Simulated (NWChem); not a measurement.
**[I3]− ([II2]-): levels of theory compared**

Wanted: a comparison of 5 runs (HF/def2-SVP, PBE/def2-SVP, PBE0/def2-SVP, B2PLYP/STO-3G, PBE/3-21G) of [I3]− ([II2]-). 

The results are computed with NWChem 7.3.0.

## 1. The system as given

[I3]− has 3 atoms, charge -1, and is taken as a singlet. As SMILES, `I[I-]I`. Geometry: relaxed at GFN2-xTB.

Bond lengths: I1–I2 2.953 Å, I1–I3 2.963 Å. Angles: I2–I1–I3 179.7°.

## 2. Energy and forces at HF/def2-SVP (core potential) (run 1)

i3.nw reads:

```
start i3
title "I3 gradient"
memory stack 880 mb heap 220 mb global 1100 mb
charge -1

geometry units angstroms noautosym nocenter noautoz
 I     -0.003980    -0.002310     0.003140
 I     -0.016810    -0.022470     2.956090
 I      0.020790     0.024780    -2.959230
end

basis spherical bse
 * library def2-SVP
end

ecp bse
 I library def2-SVP
end

scf
 singlet
 rhf
 thresh 1e-08
 maxiter 80
 print low
end

task scf gradient
```

On the command line:

```console
$ nwchem i3.nw > i3.out
```

Output:

```text
[...]
  functions       =    78
[...]
  wavefunction    = RHF
[...]
         Total SCF energy =   -890.080367598869
      One-electron energy =  -2124.619709343226
      Two-electron energy =    954.995269778710
 Nuclear repulsion energy =    279.544071965647
        Time for solution =     12.3s
[...]
                         RHF ENERGY GRADIENTS
    atom               coordinates                        gradient
                 x          y          z           x          y          z
   1 I      -0.007521  -0.004365   0.005934   -0.000137  -0.000081   0.000421
   2 I      -0.031766  -0.042462   5.586200    0.000091   0.000070  -0.003891
   3 I       0.039287   0.046827  -5.592134    0.000045   0.000011   0.003470
 Task  times  cpu:       15.2s     wall:       15.2s
 Total times  cpu:       15.2s     wall:       15.2s
```

Run time: 16 s. Hardware: 1 thread of Intel Xeon Platinum 8259CL at 2.50GHz (Skylake/Cascade Lake), shared host; peak memory 0.1 GiB.

## 3. Energy and gradient at PBE/def2-SVP (core potential) (run 2)

calc.nw reads:

```
start calc
title "I3"
memory 2200 mb
charge -1

geometry noautosym nocenter noautoz
  I    -0.003980   -0.002310    0.003140
  I    -0.016810   -0.022470    2.956090
  I     0.020790    0.024780   -2.959230
end

basis "ao basis" spherical bse
  * library def2-SVP
end

ecp bse
  I library def2-SVP
end

dft
  xc xpbe96 cpbe96
  grid xfine
  convergence energy 1e-08
  iterations 100
  mulliken
end

task dft gradient
```

On the command line:

```console
$ nwchem calc.nw > calc.out
```

Output:

```text
[...]
          Wavefunction type:  closed shell.
          No. of atoms     :     3
          No. of electrons :    76
[...]
          Charge           :    -1
          Spin multiplicity:     1
[...]
          AO basis - number of functions:    78
[...]
              XC Information
              --------------
          PerdewBurkeErnzerhof Exchange Functional  1.000
            Perdew 1991 LDA Correlation Functional  1.000 local
           PerdewBurkeErnz. Correlation Functional  1.000 non-local
[...]
 d= 0,ls=0.0,diis     1   -893.1278672056 -1.17D+03  3.28D-02  5.95D-01     4.1
[...]
 d= 0,ls=0.0,diis    11   -893.2194603911 -2.66D-09  9.25D-07  3.24D-09    29.4
         Total DFT energy =     -893.219460391133
      One electron energy =    -2125.869489148855
           Coulomb energy =     1019.983291860800
    Exchange-Corr. energy =      -66.877335068725
 Nuclear repulsion energy =      279.544071965647
[...]
      Total Density - Mulliken Population Analysis
     ---------------------------------------------
    Atom       Charge   Shell Charges
 -----------   ------   -------------------------------------------------------
    1 I   25    25.10   0.23  1.83  1.40  0.53  3.10  2.95  2.46  2.53  9.79  0.28
    2 I   25    25.45   0.22  1.83  1.35  0.59  3.11  2.94  2.53  2.86  9.79  0.23
    3 I   25    25.45   0.22  1.83  1.35  0.59  3.11  2.94  2.53  2.87  9.79  0.23
[...]
  wavefunction    = closed shell
                         DFT ENERGY GRADIENTS
    atom               coordinates                        gradient
                 x          y          z           x          y          z
   1 I      -0.007521  -0.004365   0.005934   -0.000100  -0.000061   0.000701
   2 I      -0.031766  -0.042462   5.586200    0.000079   0.000067  -0.004960
   3 I       0.039287   0.046827  -5.592134    0.000021  -0.000006   0.004259
[...]
```

Run time: 35 s. Hardware: 1 thread of Intel Xeon Platinum 8259CL at 2.50GHz (Skylake/Cascade Lake), shared host; peak memory 0.14 GiB.

Run 3 isn't shown in full; the table further down has it.

## 4. A single-point energy at B2PLYP/STO-3G (run 4)

sp.nw reads:

```
start sp
title "I3"
memory 2200 mb
charge -1

geometry units bohr noautosym nocenter noautoz
  I   -0.00752111  -0.00436527   0.00593374
  I   -0.03176630  -0.04246215   5.58620050
  I    0.03928741   0.04682741  -5.59213424
end

basis spherical bse
  * library STO-3G
end

dft
  xc hfexch 0.53 becke88 0.47 lyp 0.73 mp2 0.27
  dftmp2 semidirect
  grid xfine
  convergence energy 1e-08
  maxiter 100
  mulliken
  print medium
end

mp2
  freeze core 54
end

task dft energy
```

On the command line:

```console
$ nwchem sp.nw > sp.out
```

Output:

```text
[...]
          Wavefunction type:  closed shell.
          No. of atoms     :     3
          No. of electrons :   160
[...]
          Charge           :    -1
          Spin multiplicity:     1
[...]
          AO basis - number of functions:    81
[...]
              XC Information
              --------------
                     Hartree-Fock (Exact) Exchange  0.530
                    Becke 1988 Exchange Functional  0.470
              Lee-Yang-Parr Correlation Functional  0.730
[...]
 d= 0,ls=0.0,diis     1 -20557.0065919109 -2.18D+04  5.09D-03  1.29D-02     3.2
[...]
 d= 0,ls=0.0,diis     6 -20557.0134247594 -2.04D-10  5.89D-09  2.40D-14    13.4
         Total DFT energy =   -20557.013424759411
      One electron energy =   -30871.369217146836
           Coulomb energy =     9586.437449279159
    Exchange-Corr. energy =     -528.464443424537
 Nuclear repulsion energy =     1256.382786532802
[...]
      Total Density - Mulliken Population Analysis
     ---------------------------------------------
    Atom       Charge   Shell Charges
 -----------   ------   -------------------------------------------------------
    1 I   53    53.04   2.00  2.00  6.00  2.00  6.00  2.00  6.00  2.00  5.04 10.00 10.00
    2 I   53    53.48   2.00  2.00  6.00  2.00  6.00  2.00  6.00  1.98  5.50 10.00 10.00
    3 I   53    53.48   2.00  2.00  6.00  2.00  6.00  2.00  6.00  1.98  5.51 10.00 10.00
[...]
  Basis functions       =     81
[...]
```

Run time: 18 s. Hardware: 1 thread of Intel Xeon Platinum 8259CL at 2.50GHz (Skylake/Cascade Lake), shared host; peak memory 0.13 GiB.

## 5. Energy and forces at PBE/3-21G (run 5)

i3.xyz reads:

```xyz
3
I3 PBE
I     -0.003980    -0.002310     0.003140
I     -0.016810    -0.022470     2.956090
I      0.020790     0.024780    -2.959230
```

i3.nw reads:

```
start i3
title "I3 PBE"
memory stack 880 mb heap 220 mb global 1100 mb
charge -1

geometry units angstrom noautosym nocenter noautoz
  load format xyz i3.xyz
end

basis spherical bse
  * library 3-21G
end

dft
  xc xpbe96 cpbe96
  grid fine
  convergence energy 1e-08
  iterations 100
  mulliken
end

task dft gradient
```

On the command line:

```console
$ nwchem i3.nw > i3.out
```

Output:

```text
[...]
          Wavefunction type:  closed shell.
          No. of atoms     :     3
          No. of electrons :   160
[...]
          Charge           :    -1
          Spin multiplicity:     1
[...]
          AO basis - number of functions:    93
[...]
              XC Information
              --------------
          PerdewBurkeErnzerhof Exchange Functional  1.000
            Perdew 1991 LDA Correlation Functional  1.000 local
           PerdewBurkeErnz. Correlation Functional  1.000 non-local
[...]
 d= 0,ls=0.0,diis     1 -20668.2466722986 -2.19D+04  3.04D-02  7.84D-01     3.1
[...]
 d= 0,ls=0.0,diis    10 -20668.3632198787 -3.82D-10  4.17D-07  2.05D-10    19.2
         Total DFT energy =   -20668.363219878749
      One electron energy =   -30974.200695761680
           Coulomb energy =     9577.481316919428
    Exchange-Corr. energy =     -528.026718078901
 Nuclear repulsion energy =     1256.382877042403
[...]
      Total Density - Mulliken Population Analysis
     ---------------------------------------------
    Atom       Charge   Shell Charges
 -----------   ------   -------------------------------------------------------
    1 I   53    53.12   2.00  2.00  6.00  2.00  5.99  2.00  5.96  1.09  2.54  0.90  2.63 10.00 10.00
    2 I   53    53.44   2.00  2.00  6.00  2.00  5.99  2.00  5.96  1.03  2.59  0.96  2.91 10.00 10.00
    3 I   53    53.44   2.00  2.00  6.00  2.00  5.99  2.00  5.96  1.03  2.59  0.96  2.92 10.00 10.00
[...]
  wavefunction    = closed shell
                         DFT ENERGY GRADIENTS
    atom               coordinates                        gradient
                 x          y          z           x          y          z
   1 I      -0.007521  -0.004365   0.005934   -0.000035  -0.000026   0.001334
   2 I      -0.031766  -0.042462   5.586200    0.000167   0.000202  -0.024427
   3 I       0.039287   0.046827  -5.592134   -0.000132  -0.000176   0.023092
[...]
```

It took 23 s on 1 thread of Intel Xeon Platinum 8259CL at 2.50GHz (Skylake/Cascade Lake), shared host; peak memory 0.12 GiB.

## 6. The series

```tsv
run	level	iteration cap	module	energy (Eh)	largest force (eV/Å)	wall time
1	HF/def2-SVP (core potential)	80	scf	-890.080368	0.200	16 s
2	PBE/def2-SVP (core potential)	100	dft	-893.219460	0.255	35 s
3	PBE0/def2-SVP (core potential)	100	dft	-893.293717	0.045	32 s
4	B2PLYP/STO-3G	100	dft	-20557.020922	–	18 s
5	PBE/3-21G	100	dft	-20668.363220	1.256	23 s
```

## 7. Results

| quantity | value |
| --- | --- |
| run 5: total energy | -20668.36322 Eh |
| run 5: HOMO energy | -1.28 eV |
| run 5: LUMO energy | 0.89 eV |
| run 5: HOMO–LUMO gap (to an unbound level, set by the basis) | 2.17 eV |
| run 5: largest force on an atom | 1.256 eV/Å |

Over runs 2, 4, 5 the HOMO–LUMO gap runs from 2.05 eV (PBE/def2-SVP) to 5.80 eV (B2PLYP/STO-3G). The two ends differ in method and basis and core potential. The empty levels of an anion lie above zero and hang on the basis. A double hybrid's value is that of its SCF part. Totals of different functionals can't be ranked against each other. Some runs of one species differ in core potentials or relativity; totals across that change don't compare. In run 4 the HOMO lies above zero, so the outermost electron may be held by the basis alone. In run 4 the basis is minimal, so the values are rough. In runs 4, 5 relativity is left out where basis or elements ask for it. All runs together took 2.1 min, the longest 35 s.
